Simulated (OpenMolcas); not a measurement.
# TiF4 (SMILES [F][Ti]([F])([F])[F]), step by step

Wanted: a single-point energy (HF/ANO-RCC-MB), then a single-point energy (CASSCF(6,8)/ANO-RCC-VDZP), then the energy (CASPT2(6,8)/ANO-RCC-VDZP) of TiF4. 

The results are computed with OpenMolcas 26.06.

## (1) The molecule

TiF4: 5 atoms, total charge 0, spin state singlet. SMILES: `[F][Ti]([F])([F])[F]`. Geometry: a GFN2-xTB relaxation, a rough one for these elements and not checked as a minimum.

Bond lengths: F1–Ti2 1.692 Å, Ti2–F3 1.692 Å, Ti2–F4 1.692 Å, Ti2–F5 1.692 Å. Angles: F1–Ti2–F3 109.5°, F1–Ti2–F4 109.4°, F1–Ti2–F5 109.5°, F3–Ti2–F4 109.5°, F3–Ti2–F5 109.6°, F4–Ti2–F5 109.4°.

## (2) The energy at HF/ANO-RCC-MB (DKH2) (run 1)

Input file step1.inp:

```
&GATEWAY
COORD
5
angstrom
F        0.169760      -0.736430       1.514270
Ti      -0.000150       0.000750       0.000320
F       -1.217020       1.174440       0.077930
F       -0.414820      -1.167790      -1.151320
F        1.462220       0.729040      -0.441200
BASIS = ANO-RCC-MB
GROUP = NoSym
&SEWARD
&SCF
PRORBITALS = 1 1
```

Launch:

```
export MOLCAS_MEM=1860
pymolcas step1.inp > step1.log
```

Output:

```text
--- Start Module: gateway ---
[...]
--- Stop Module: gateway /rc=_RC_ALL_IS_WELL_ ---
--- Start Module: seward ---
[...]
      Basis functions           38
--- Stop Module: seward /rc=_RC_ALL_IS_WELL_ ---
[...]
--- Start Module: scf ---
[...]
       Convergence after  10 Iterations
[...]
::    Total SCF energy                              -1251.0908389779
[...]
      Total spin, S                                     0.0000000000
[...]
      Total electronic charge=   58.000000
      Total            charge=   -0.000000
[...]
      Dipole Moment (debye):
      Origin of the operator (angstrom)=   -0.0000    0.0002    0.0001
                   X= -1.4662E-03               Y=  8.3291E-03               Z=  3.1631E-03           Total=  9.0293E-03
      Quadrupole Moment (debye*angstrom):
[...]
--- Stop Module: scf /rc=_RC_ALL_IS_WELL_ ---
[...]
```

Run time: 4.2 s. Hardware: 1 thread of Arm Neoverse V2, shared host; peak memory 0.41 GiB.

## (3) The energy at CASSCF(6,8)/ANO-RCC-VDZP (DKH2, RICD fitting) (run 2)

Input file step2.input:

```
* F4Ti CASSCF
&GATEWAY
Coord
5
angstrom
F        0.169760      -0.736430       1.514270
Ti      -0.000150       0.000750       0.000320
F       -1.217020       1.174440       0.077930
F       -0.414820      -1.167790      -1.151320
F        1.462220       0.729040      -0.441200
Basis=ANO-RCC-MB
Group=NoSym
&SEWARD
&RASSCF
FileOrb=$CurrDir/step1.ScfOrb
Alter=3
1 18 27
1 19 28
1 20 29
Spin=1
Nactel=6 0 0
Inactive=26
Ras2=8
OrbListing=Nothing
>>> COPY $Project.RunFile RUNFIL1
>>> COPY $Project.RasOrb INPORB
&GATEWAY
Coord
5
angstrom
F        0.169760      -0.736430       1.514270
Ti      -0.000150       0.000750       0.000320
F       -1.217020       1.174440       0.077930
F       -0.414820      -1.167790      -1.151320
F        1.462220       0.729040      -0.441200
Basis=ANO-RCC-VDZP
Group=NoSym
RICD
&SEWARD
>>> COPY $Project.RunFile RUNFIL2
&EXPBAS
&RASSCF
FileOrb=$Project.ExpOrb
Spin=1
Nactel=6 0 0
Inactive=26
Ras2=8
OrbListing=Nothing
OrbAppear=Compact
```

Launch:

```
export MOLCAS_MEM=1860
pymolcas step2.input > step2.log
```

Output:

```text
--- Start Module: gateway ---
[...]
--- Stop Module: gateway /rc=_RC_ALL_IS_WELL_ ---
[...]
      Basis functions           38
[...]
      Number of active orbitals                  8
[...]
      Spin quantum number                      0.0
[...]
      Active orbitals                            8
[...]
      Number of CSFs                          1176
[...]
      Number of root(s) required                 1
[...]
      Convergence after 49 iterations
[...]
      printout of CI-coefficients larger than  0.05 for root  1
      energy=   -1251.171177
      conf/sym  11111111     Coeff  Weight
             1  22200000  -0.98883 0.97779
      Natural orbitals and occupation numbers for root  1
      sym 1:   1.985079   1.985081   1.985082   0.009253   0.009253   0.008751   0.008751   0.008751
      ************************************************************************************************************************
      *                                                    Final results                                                     *
[...]
::    RASSCF root number  1 Total energy:  -1251.17117723
[...]
      Basis functions           90
[...]
--- Start Module: expbas ---
[...]
--- Stop Module: expbas /rc=_RC_ALL_IS_WELL_ ---
--- Start Module: rasscf ---
[...]
      Convergence after 11 iterations
[...]
      Natural orbitals and occupation numbers for root  1
      sym 1:   1.976750   1.976753   1.976755   0.014723   0.014724   0.013432   0.013430   0.013433
      ************************************************************************************************************************
      *                                                    Final results                                                     *
[...]
::    RASSCF root number  1 Total energy:  -1251.39557625
[...]
      Total electronic charge=   58.000000
      Total            charge=   -0.000000
[...]
      Dipole Moment (debye):
      Origin of the operator (angstrom)=   -0.0000    0.0002    0.0001
                   X= -1.4087E-03               Y=  8.5933E-03               Z=  3.0319E-03           Total=  9.2208E-03
      Quadrupole Moment (debye*angstrom):
[...]
--- Stop Module: rasscf /rc=_RC_ALL_IS_WELL_ ---
[...]
```

It took 16 s on 1 thread of Arm Neoverse V2, shared host; peak memory 0.41 GiB.

## (4) The energy at CASPT2(6,8)/ANO-RCC-VDZP (DKH2, RICD fitting, ipea shift 0.25 Eh, pt2 variant SS) (run 3)

Input file step3.input:

```
>>> EXPORT MOLCAS_PRINT=2

&GATEWAY
  COORD
  5
  angstrom
  F        0.169760      -0.736430       1.514270
  Ti      -0.000150       0.000750       0.000320
  F       -1.217020       1.174440       0.077930
  F       -0.414820      -1.167790      -1.151320
  F        1.462220       0.729040      -0.441200
  BASIS=ANO-RCC-VDZP
  GROUP=NoSym
  RICD

&SEWARD

&RASSCF
  FILEORB=$CurrDir/step2.RasOrb
  SPIN=1
  NACTEL=6 0 0
  INACTIVE=26
  RAS2=8
  ORBLISTING=Nothing
  ORBAPPEAR=Compact

&CASPT2
  IMAGINARY=0.2
```

Launch:

```
export MOLCAS_MEM=1860
pymolcas step3.input > step3.log
```

Output:

```text
--- Start Module: gateway ---
[...]
--- Stop Module: gateway /rc=_RC_ALL_IS_WELL_ ---
[...]
      Basis functions           90
[...]
--- Start Module: rasscf ---
[...]
      Number of active orbitals                  8
[...]
      Spin quantum number                      0.0
[...]
      Active orbitals                            8
[...]
      Number of CSFs                          1176
[...]
      Number of root(s) required                 1
[...]
      Convergence after  5 iterations
[...]
      printout of CI-coefficients larger than  0.05 for root  1
      energy=   -1251.395576
      conf/sym  11111111     Coeff  Weight
             1  22200000   0.98263 0.96557
      Natural orbitals and occupation numbers for root  1
      sym 1:   1.976750   1.976754   1.976755   0.014723   0.014724   0.013432   0.013430   0.013433
      ************************************************************************************************************************
      *                                                    Final results                                                     *
[...]
::    RASSCF root number  1 Total energy:  -1251.39557625
[...]
      Total electronic charge=   58.000000
      Total            charge=   -0.000000
[...]
      Dipole Moment (debye):
      Origin of the operator (angstrom)=   -0.0000    0.0002    0.0001
                   X= -1.4078E-03               Y=  8.5887E-03               Z=  3.0309E-03           Total=  9.2160E-03
      Quadrupole Moment (debye*angstrom):
[...]
--- Stop Module: rasscf /rc=_RC_ALL_IS_WELL_ ---
[...]
--- Start Module: caspt2 ---
[...]
      E2 (Variational):          -1.0106607168
      Total energy:           -1252.4062369718
[...]
      Reference weight:           0.78909
[...]
::    CASPT2 Root  1     Total energy:  -1252.40623697
[...]
--- Stop Module: caspt2 /rc=_RC_ALL_IS_WELL_ ---
[...]
```

It took 13 s on 1 thread of Arm Neoverse V2, shared host; peak memory 0.18 GiB.

## (5) Outcome

| quantity | value |
| --- | --- |
| run 1, HF/ANO-RCC-MB: total energy | -1251.09084 Eh |
| run 1, HF/ANO-RCC-MB: dipole moment | 0.01 D |
| run 1, HF/ANO-RCC-MB: HOMO energy | -17.39 eV |
| run 1, HF/ANO-RCC-MB: LUMO energy | 1.17 eV |
| run 1, HF/ANO-RCC-MB: HOMO–LUMO gap | 18.56 eV |
| run 2, CASSCF(6,8)/ANO-RCC-VDZP | no result (a known fault or a wrong state: its values are left out) |
| run 3, CASPT2(6,8)/ANO-RCC-VDZP | no result (a known fault or a wrong state: its values are left out) |

What this shows: Mulliken charges (run 1, HF/ANO-RCC-MB) run from -0.49 on F3 to +1.96 on Ti2; they depend strongly on the basis. 2 of the 3 runs ended normally but are set aside, since settings or state are in doubt.
